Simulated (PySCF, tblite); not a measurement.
# C4H7B3S: geometry, infrared bands and NMR shifts

Wanted: the infrared bands and NMR shifts of C4H7B3S (`C#CB1CB(C)BS1`), by calculation.

Computed with tblite 0.8.0 and PySCF 2.14.0, with density-fitted response routines of our own, on a single molecule in the gas phase. Atoms are numbered from 0 throughout.

### 1 The starting structure

15 atoms, charge 0, multiplicity 1; geometry from: force field or distance geometry start.

Bonds of the start (Å): C0–C1 1.24, C1–B2 1.52, B2–C3 1.60, C3–B4 1.60, B4–C5 1.59, B4–B6 1.65, B6–S7 1.91, S7–B2 1.90, C0–H8 1.06, C3–H9 1.09, C3–H10 1.13, C5–H11 1.12, C5–H12 1.12, C5–H13 1.11, B6–H14 1.19.

### 2 Optimising the geometry with GFN2-xTB

The job: settings as JSON, then the geometry in Å.

```
{"job": {"kind": "relax", "xc": "GFN2-xTB", "basis": "xTB"}, "charge": 0, "multiplicity": 1}
C      3.154300    -1.184400    -1.046400
C      2.322100    -0.277300    -0.920200
B      1.306300     0.846700    -0.755900
C     -0.255500     0.642600    -1.029600
B     -0.936800     0.328700     0.378800
C     -2.159400    -0.662100     0.637700
B     -0.192700     1.152500     1.606100
S      1.303500     1.981800     0.765900
H      3.851900    -1.976000    -1.149600
H     -0.715600     1.467700    -1.571500
H     -0.337800    -0.258200    -1.709500
H     -1.874000    -1.631500     0.146200
H     -2.318900    -0.799400     1.738600
H     -3.106900    -0.271500     0.217200
H     -0.045000     0.648200     2.670400
```

Run with:

```console
> OMP_NUM_THREADS=1 python probes_run.py task.json out
```

The driver reads the jobs from task.json and runs them one after another.

Output:

```text
step      E/eV     max force
  0    -515.82934    2.809
  1    -516.01148    6.000
  2    -516.35551    2.404
  3    -516.56907    1.754
  4    -516.71427    0.972
  5    -516.76513    0.593
  6    -516.80259    0.567
  7    -516.83357    0.495
  8    -516.85809    0.432
  9    -516.87339    0.310
 10    -516.88517    0.302
 11    -516.89750    0.354
 12    -516.91565    0.450
 13    -516.93620    0.417
 14    -516.95363    0.354
 15    -516.96815    0.281
 16    -516.98234    0.451
 17    -516.99791    0.492
 18    -517.01331    0.391
 19    -517.02763    0.272
 20    -517.04120    0.319
 21    -517.05607    0.394
 22    -517.07173    0.382
 23    -517.08322    0.327
 24    -517.09085    0.202
 25    -517.09510    0.235
 26    -517.09904    0.224
 27    -517.10260    0.165
 28    -517.11162    0.221
 29    -517.11673    0.264
 30    -517.12809    0.331
 31    -517.13765    0.360
 32    -517.15048    0.391
 33    -517.16225    0.380
 34    -517.17237    0.333
 35    -517.18014    0.264
 36    -517.18481    0.430
 37    -517.19071    0.342
 38    -517.19525    0.264
 39    -517.20245    0.167
 40    -517.20466    0.127
 41    -517.20931    0.179
 42    -517.21198    0.156
 43    -517.21580    0.134
 44    -517.21899    0.245
 45    -517.22200    0.179
 46    -517.22447    0.152
 47    -517.22673    0.109
 48    -517.22842    0.082
 49    -517.22934    0.127
 50    -517.22984    0.072
 51    -517.23033    0.055
 52    -517.23101    0.044
 53    -517.23136    0.053
 54    -517.23179    0.050
 55    -517.23207    0.035
 56    -517.23223    0.025
 57    -517.23232    0.021
 58    -517.23239    0.023
 59    -517.23250    0.029
 60    -517.23262    0.030
 61    -517.23272    0.028
 62    -517.23280    0.027
 63    -517.23287    0.022
 64    -517.23294    0.020
 65    -517.23299    0.015
 66    -517.23302    0.012
 67    -517.23304    0.014
 68    -517.23307    0.017
 69    -517.23313    0.025
 70    -517.23321    0.028
 71    -517.23328    0.019
 72    -517.23333    0.020
 73    -517.23336    0.019
 74    -517.23340    0.017
 75    -517.23344    0.016
 76    -517.23347    0.014
 77    -517.23348    0.009
```

Hardware: 1 thread of Arm Neoverse N1, shared host.

Step by step: (not every step is listed)

```
step  energy from step 0 (eV)  largest force (eV/Å)
   0                   0.0000                2.8090
   1                  -0.1821                6.0001
   2                  -0.5262                2.4041
   3                  -0.7397                1.7543
   4                  -0.8849                0.9722
   5                  -0.9358                0.5925
   6                  -0.9733                0.5674
   7                  -1.0042                0.4953
   8                  -1.0287                0.4321
  14                  -1.1243                0.3540
  20                  -1.2119                0.3189
  26                  -1.2697                0.2236
  32                  -1.3211                0.3907
  38                  -1.3659                0.2640
  44                  -1.3896                0.2451
  50                  -1.4005                0.0724
  56                  -1.4029                0.0254
  62                  -1.4035                0.0269
  68                  -1.4037                0.0166
  72                  -1.4040                0.0195
  73                  -1.4040                0.0188
  74                  -1.4041                0.0166
  75                  -1.4041                0.0155
  76                  -1.4041                0.0140
  77                  -1.4041                0.0091
```

Close pairs (by a distance rule), those that changed most:

```
  bond  before (Å)  after (Å)  change (Å)
 B6–S7       1.906      1.794      -0.112
 B2–S7       1.899      1.827      -0.072
C3–H10       1.132      1.090      -0.042
C5–H11       1.124      1.089      -0.035
C5–H12       1.121      1.088      -0.033
 C0–C1       1.237      1.206      -0.031
 C1–B2       1.524      1.499      -0.025
 B2–C3       1.599      1.580      -0.019
```

The next job starts from the end point, and lists it.

### 3 Vibrational analysis with GFN2-xTB

The job: settings as JSON, then the geometry in Å.

```
{"job": {"kind": "ir", "xc": "GFN2-xTB", "basis": "xTB"}, "charge": 0, "multiplicity": 1}
C      3.219953    -1.144584    -1.404046
C      2.338200    -0.485695    -0.911290
B      1.235052     0.329806    -0.307587
C     -0.211771     0.508488    -0.916483
B     -1.042776     0.429418     0.440707
C     -2.103033    -0.727247     0.618675
B     -0.312253     1.357071     1.592197
S      1.447847     1.166552     1.302241
H      3.991382    -1.717807    -1.831082
H     -0.276570     1.510846    -1.346799
H     -0.471698    -0.197225    -1.705241
H     -1.833945    -1.643191     0.095139
H     -2.323880    -0.981223     1.653313
H     -3.038915    -0.387289     0.171510
H     -0.622006     1.990069     2.526835
```

Output:

```text
mode    cm-1     km/mol
  1      23.4      1.96
  2      48.4      0.09
  3      85.9      0.82
  4     113.9      0.38
  5     197.6      0.56
  6     261.1      1.61
  7     313.5      1.18
  8     336.6      1.20
  9     389.0      2.48
 10     409.2      2.31
 11     460.2     21.89
 12     562.3      7.13
 13     651.8     52.03
 14     660.4     15.62
 15     685.2      7.58
 16     694.4     29.81
 17     733.1     22.87
 18     766.1     12.18
 19     797.9     74.92
 20     854.5      8.12
 21     894.9    130.90
 22     918.7     67.69
 23     978.9     66.60
 24    1066.5     65.89
 25    1085.5     31.56
 26    1131.8     25.85
 27    1186.9    135.63
 28    1380.1     14.80
 29    1459.1      2.56
 30    1481.2      4.12
 31    1497.4      1.12
 32    2190.8     40.53
 33    2647.6    147.16
 34    2951.0     19.55
 35    2985.7     20.57
 36    2999.0     31.83
 37    3015.9     36.95
 38    3027.5     29.28
 39    3364.4      0.08
```

Hardware: 1 thread of Arm Neoverse N1, shared host.

The strongest bands and the atoms that carry them (share of the mass-weighted mode):

| cm⁻¹ | km/mol | atoms |
| --- | --- | --- |
| 652 | 52.0 | H14 54 %, B6 33 % |
| 798 | 74.9 | H13 22 %, B4 16 %, C5 10 % |
| 895 | 130.9 | H9 62 %, H10 13 % |
| 919 | 67.7 | B2 43 %, C3 24 % |
| 979 | 66.6 | H14 56 %, B6 26 % |
| 1066 | 65.9 | B4 36 %, C3 18 %, H10 14 % |
| 1187 | 135.6 | H10 35 %, B2 32 %, C3 17 % |
| 2648 | 147.2 | H14 92 % |

### 4 NMR shieldings: PBE0/pcSseg-1

The job, as its differences from that of step 3:

```diff
@@ -1,2 +1,2 @@
-{"job": {"kind": "ir", "xc": "GFN2-xTB", "basis": "xTB"}, "charge": 0, "multiplicity": 1}
+{"job": {"kind": "nmr", "xc": "PBE0", "basis": "pcSseg-1"}, "charge": 0, "multiplicity": 1}
 C      3.219953    -1.144584    -1.404046
```

With the program's defaults for keys left out, this is: GIAO PBE0/pcSseg-1 NMR shielding, non-relativistic, gas phase.

Output:

```text
coarse grid: 13568 points
cycle   1  E = -628.7641369265  dE =  1.000e+00  |g| = 4.990e-01  |ddm| = 3.702e+00
cycle   2  E = -628.7489207219  dE =  1.522e-02  |g| = 5.572e-01  |ddm| = 1.064e+00
cycle   3  E = -628.8261112272  dE = -7.719e-02  |g| = 1.583e-01  |ddm| = 5.748e-01
cycle   4  E = -628.8321792249  dE = -6.068e-03  |g| = 4.556e-02  |ddm| = 1.375e-01
cycle   5  E = -628.8326626961  dE = -4.835e-04  |g| = 1.614e-02  |ddm| = 5.369e-02
cycle   6  E = -628.8327380516  dE = -7.536e-05  |g| = 2.976e-03  |ddm| = 2.290e-02
cycle   7  E = -628.8327402220  dE = -2.170e-06  |g| = 1.022e-03  |ddm| = 4.615e-03
final grid: 127808 points
cycle   8  E = -628.8775617043  dE = -4.052e-05  |g| = 8.645e-03  |ddm| = 3.662e-02
cycle   9  E = -628.8775484764  dE =  1.323e-05  |g| = 1.093e-02  |ddm| = 1.997e-02
cycle  10  E = -628.8775811159  dE = -3.264e-05  |g| = 1.197e-03  |ddm| = 1.292e-02
cycle  11  E = -628.8775814749  dE = -3.590e-07  |g| = 4.846e-04  |ddm| = 1.521e-03
cycle  12  E = -628.8775815286  dE = -5.367e-08  |g| = 1.894e-04  |ddm| = 4.917e-04
cycle  13  E = -628.8775815379  dE = -9.331e-09  |g| = 3.344e-05  |ddm| = 1.922e-04
cycle  14  E = -628.8775815382  dE = -3.217e-10  |g| = 1.120e-05  |ddm| = 5.078e-05
converged SCF energy = -628.8775815382

GIAO shielding tensors (ppm)
atom      isotropic    diamagn.    paramagn.     s11        s22        s33       span
  0 C       59.734     260.766    -201.032      4.851     21.282    153.069    148.218
  1 C       91.472     255.484    -164.012    -16.589     -6.321    297.326    313.915
  2 B       39.656     193.359    -153.703    -18.434     22.303    115.100    133.534
  3 C      131.926     256.510    -124.584     95.673    146.671    153.434     57.761
  4 B       11.581     190.628    -179.047    -42.969    -33.939    111.652    154.621
  5 C      173.292     251.323     -78.031    149.834    180.855    189.187     39.353
  6 B       13.692     197.094    -183.402    -69.898    -22.431    133.406    203.305
  7 S      218.600    1058.048    -839.448   -120.172     27.002    748.971    869.143
  8 H       27.478      33.075      -5.597     24.573     25.177     32.685      8.111
  9 H       29.332      30.309      -0.977     26.143     27.345     34.508      8.366
 10 H       29.118      32.947      -3.830     26.460     29.278     31.614      5.154
 11 H       30.718      31.452      -0.734     26.621     30.152     35.381      8.760
 12 H       30.151      29.629       0.521     26.488     28.256     35.707      9.219
 13 H       30.804      28.477       2.327     26.493     29.298     36.622     10.128
 14 H       22.698      29.620      -6.923     15.637     25.388     27.069     11.432
```

Run time: 47 s. Hardware: 1 thread of Arm Neoverse N1, shared host; peak memory 0.8 GiB.

Shifts follow as δ = σ(reference) − σ, with reference shieldings (ppm) from runs at the same level and on the same kind of geometry: ¹H TMS 31.72, ¹³C TMS 186.9, ¹¹B BF3·OEt2 100.1, ³³S CS2 504. The references are single molecules in the gas phase. Atoms listed in one row are averaged.

| atoms | environment | σ (ppm) | δ (ppm) | δ scaled to CDCl3 |
| --- | --- | --- | --- | --- |
| C0 | terminal alkyne carbon | 59.7 | 127.2 | 122.2 |
| C1 | alkyne carbon | 91.5 | 95.5 | 91.2 |
| C3 | sp3 CH2 bonded to 2 B | 131.9 | 55.0 | 51.8 |
| C5 | methyl carbon bonded to B | 173.3 | 13.6 | 11.4 |
| H14 | hydrogen on a boron bonded to B, S, in a 5-membered ring | 22.70 | 9.02 | – |
| H8 | hydrogen on a terminal alkyne carbon | 27.48 | 4.24 | 4.10 |
| H9, H10 | hydrogen on an sp3 CH2 bonded to 2 B | 29.22 | 2.49 | 2.45 |
| H11, H12, H13 | hydrogen on a methyl carbon bonded to B | 30.56 | 1.16 | 1.20 |
| B4 | boron bonded to 2 C, B, in a 5-membered ring | 11.6 | 88.5 | – |
| B6 | boron bonded to B, S, H, in a 5-membered ring | 13.7 | 86.4 | – |
| B2 | boron bonded to 2 C, S, in a 5-membered ring | 39.7 | 60.4 | – |
| S7 | sulfur bonded to 2 B, in a 5-membered ring | 219 | 285 | – |

The scaled column applies a straight-line fit of computed shieldings to shifts measured in CDCl3, with any fitted terms for Cl, Br or S neighbours (root-mean-square error 0.16 ppm for H, 1.9 ppm for C).

Charges from the same density, by scheme (e):

| atoms | Mulliken | IAO | Hirshfeld | ESP fit |
| --- | --- | --- | --- | --- |
| C0 | -0.23 | -0.16 | -0.06 | -0.22 |
| C1 | -0.05 | -0.13 | -0.12 | -0.31 |
| B2 | 0.49 | 0.13 | 0.16 | 0.55 |
| C3 | -0.58 | -0.52 | -0.21 | -0.46 |
| B4 | 0.20 | 0.19 | 0.13 | 0.39 |
| C5 | -0.49 | -0.56 | -0.19 | -0.69 |
| B6 | 0.06 | -0.14 | 0.04 | 0.04 |
| S7 | -0.24 | 0.13 | -0.02 | -0.24 |

Mayer bond orders: C0–C1 2.49, C1–B2 1.05, B2–C3 0.99, C3–B4 0.98, B4–C5 1.07, B4–B6 1.01, B6–S7 1.17, S7–B2 1.05.

Ring of atoms B2, C3, B4, B6, S7: NICS(0) 2.0, NICS(1) -4.1, NICS(1)zz -3.0 ppm (means of both faces; NICS(1) differs between them: -7.2 and -1.0).

The two faces differ (NICS(1)zz 1.0 and -7.0 ppm).

### 5 Summary of results

| quantity | value |
| --- | --- |
| strongest single infrared mode (GFN2-xTB) | 2648 cm⁻¹, 147 km/mol |
| zero-point energy (GFN2-xTB) | 64.8 kcal/mol |
| ¹³C shifts against TMS (PBE0/pcSseg-1) | 127.2, 95.5, 55.0, 13.6 ppm |
| ¹H shifts against TMS (PBE0/pcSseg-1, means over atoms taken as alike) | 9.02, 4.24, 2.49, 1.16 ppm |
| ¹¹B shifts against BF3·OEt2 (PBE0/pcSseg-1) | 88.5, 86.4, 60.4 ppm |
| ³³S shifts against CS2 (PBE0/pcSseg-1) | 285 ppm |

**Reading.** Over 77 steps the energy fell by 1.404 eV; of the close pairs, B6–S7 changed most, 1.906 to 1.794 Å. No mode is imaginary among the 39: a minimum at this level. The strongest single mode, at 2648 cm⁻¹, moves mainly H14. Unscaled tight-binding wavenumbers are off by several per cent, some by more. Its intensities can rank the bands wrongly. At PBE0/pcSseg-1: The largest span, 869 ppm, is at S7, where the paramagnetic term is -839 ppm.
